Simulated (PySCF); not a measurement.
# CH4As (SMILES C[AsH]): levels of theory compared

Aim: a comparison of 6 runs (U-revPBE/aug-cc-pVDZ, UBHLYP/aug-cc-pVDZ, UBLYP/aug-cc-pVDZ, UPBE/aug-cc-pVDZ, UPBE0/aug-cc-pVDZ, UTPSS/aug-cc-pVDZ) of CH4As. 

The results are computed with PySCF 2.14.0.

## Step 1: The system as given

CH4As has 6 atoms, charge 0, and is taken as a doublet. As SMILES, `C[AsH]`. The start is not the relaxed shape.

Bond lengths: C1–As2 2.262 Å, C1–H3 1.091 Å, C1–H4 1.090 Å, C1–H5 1.091 Å, As2–H6 1.530 Å. Angles: C1–As2–H6 94.2°, As2–C1–H3 110.4°, As2–C1–H4 109.1°, As2–C1–H5 110.4°, H3–C1–H4 109.2°, H3–C1–H5 108.6°, H4–C1–H5 109.2°.

## Step 2: A single-point energy at U-revPBE/aug-cc-pVDZ (run 1)

File mol.xyz:

```xyz
6
CH4As
C     -0.022265    -0.436104    -0.711763
As     0.319400     0.121300     1.453800
H     -1.078665    -0.337204    -0.966963
H      0.288635    -1.468704    -0.867263
H      0.557035     0.215796    -1.367663
H     -0.200200     1.550100     1.283800
```

File input.py:

```python
from pyscf import gto, dft

mol = gto.Mole()
mol.atom = 'mol.xyz'
mol.spin = 1
mol.basis = 'aug-cc-pvdz'
mol.charge = 0
mol.verbose = 3
mol.max_memory = 1860
mol.build()

mf = dft.UKS(mol, xc='revpbe')
mf.conv_tol = 1e-10
mf.grids.level = 5
mf.kernel()
if not mf.converged:
    mf = mf.newton().run(mf.mo_coeff, mf.mo_occ)

e_tot = mf.e_tot
print('E = %.10f Eh' % e_tot)
```

The run is started by

```bash
$ OMP_NUM_THREADS=1 python input.py
```

The program printed:

```text
converged SCF energy = -2276.12854827216  <S^2> = 0.75468754  2S+1 = 2.0046821
E = -2276.1285482722 Eh
```

It took 26 s on 1 thread of Arm Neoverse V2, shared host; peak memory 0.49 GiB.

## Step 3: A single-point energy at UBHLYP/aug-cc-pVDZ (run 2)

File input.py:

```python
from pyscf import gto, dft

mol = gto.M(
    atom=[
    ('C', (-0.022265, -0.436104, -0.711763)),
    ('As', (0.319400, 0.121300, 1.453800)),
    ('H', (-1.078665, -0.337204, -0.966963)),
    ('H', (0.288635, -1.468704, -0.867263)),
    ('H', (0.557035, 0.215796, -1.367663)),
    ('H', (-0.200200, 1.550100, 1.283800)),
],
    verbose=3,
    basis='aug-cc-pvdz',
    spin=1,
    max_memory=1860,
)

myscf = dft.UKS(mol)
myscf.xc = 'bhandhlyp'
myscf.grids.level = 5
myscf.conv_tol = 1e-10
myscf.kernel()
if not myscf.converged:
    myscf = myscf.newton().run(myscf.mo_coeff, myscf.mo_occ)

etot = myscf.e_tot
print('Final energy', etot)
```

The run is started by

```bash
$ OMP_NUM_THREADS=1 python input.py
```

The program printed:

```text
WARN: HOMO -0.198400886934267 >= LUMO -0.198400886934266

converged SCF energy = -2276.26879033696  <S^2> = 0.75606426  2S+1 = 2.0060551
Final energy -2276.26879033696
```

Run time: 31 s. Hardware: 1 thread of Arm Neoverse V2, shared host; peak memory 0.49 GiB.

Runs 3 to 5 aren't shown in full; the table further down has their settings and results.

## Step 4: A single-point energy at UTPSS/aug-cc-pVDZ (run 6)

File job.py:

```python
from pyscf import gto, dft

mol = gto.M(
    atom='''
C       -0.022265      -0.436104      -0.711763
As       0.319400       0.121300       1.453800
H       -1.078665      -0.337204      -0.966963
H        0.288635      -1.468704      -0.867263
H        0.557035       0.215796      -1.367663
H       -0.200200       1.550100       1.283800
''',
    verbose=3,
    max_memory=1860,
    basis='aug-cc-pvdz',
    spin=1,
)

myscf = dft.UKS(mol, xc='tpss')
myscf.grids.level = 5
myscf.conv_tol = 1e-10
myscf.kernel()
if not myscf.converged:
    myscf = myscf.newton().run(myscf.mo_coeff, myscf.mo_occ)

energy = myscf.e_tot
print('E = %.10f Eh' % energy)
```

The run is started by

```bash
$ OMP_NUM_THREADS=1 python job.py
```

The program printed:

```text
WARN: HOMO -0.206507855262899 >= LUMO -0.206507855262898

converged SCF energy = -2276.28068661853  <S^2> = 0.75506589  2S+1 = 2.0050595
E = -2276.2806866185 Eh
```

Wall time 63 s (1 thread of Arm Neoverse V2, shared host); peak memory 0.53 GiB.

## Step 5: Overview of the runs

```
run                 level   energy (Eh)  dipole moment (D)  HOMO energy (eV)  LUMO energy (eV)  wall time
  1  U-revPBE/aug-cc-pVDZ  -2276.128548               0.62             -5.38             -3.73       26 s
  2    UBHLYP/aug-cc-pVDZ  -2276.268790               0.63             -7.48             -1.99       31 s
  3     UBLYP/aug-cc-pVDZ  -2276.335098               0.57             -5.16             -3.90       26 s
  4      UPBE/aug-cc-pVDZ  -2275.915563               0.63             -5.40             -3.86       26 s
  5     UPBE0/aug-cc-pVDZ  -2275.988906               0.67             -6.56             -2.85       29 s
  6     UTPSS/aug-cc-pVDZ  -2276.280687               0.66             -5.52             -3.76       63 s
```

## Step 6: Results

| quantity | value |
| --- | --- |
| run 6: total energy | -2276.28069 Eh |
| run 6: dipole moment | 0.66 D |
| run 6: HOMO energy (highest over α and β) | -5.52 eV |
| run 6: LUMO energy (lowest over α and β) | -3.76 eV |
| run 6: ⟨S²⟩ | 0.755 |

The dipole moment runs from 0.57 D (UBLYP/aug-cc-pVDZ) to 0.67 D (UPBE0/aug-cc-pVDZ). Totals of different functionals can't be ranked against each other. All runs together took 3.3 min, the longest 63 s.
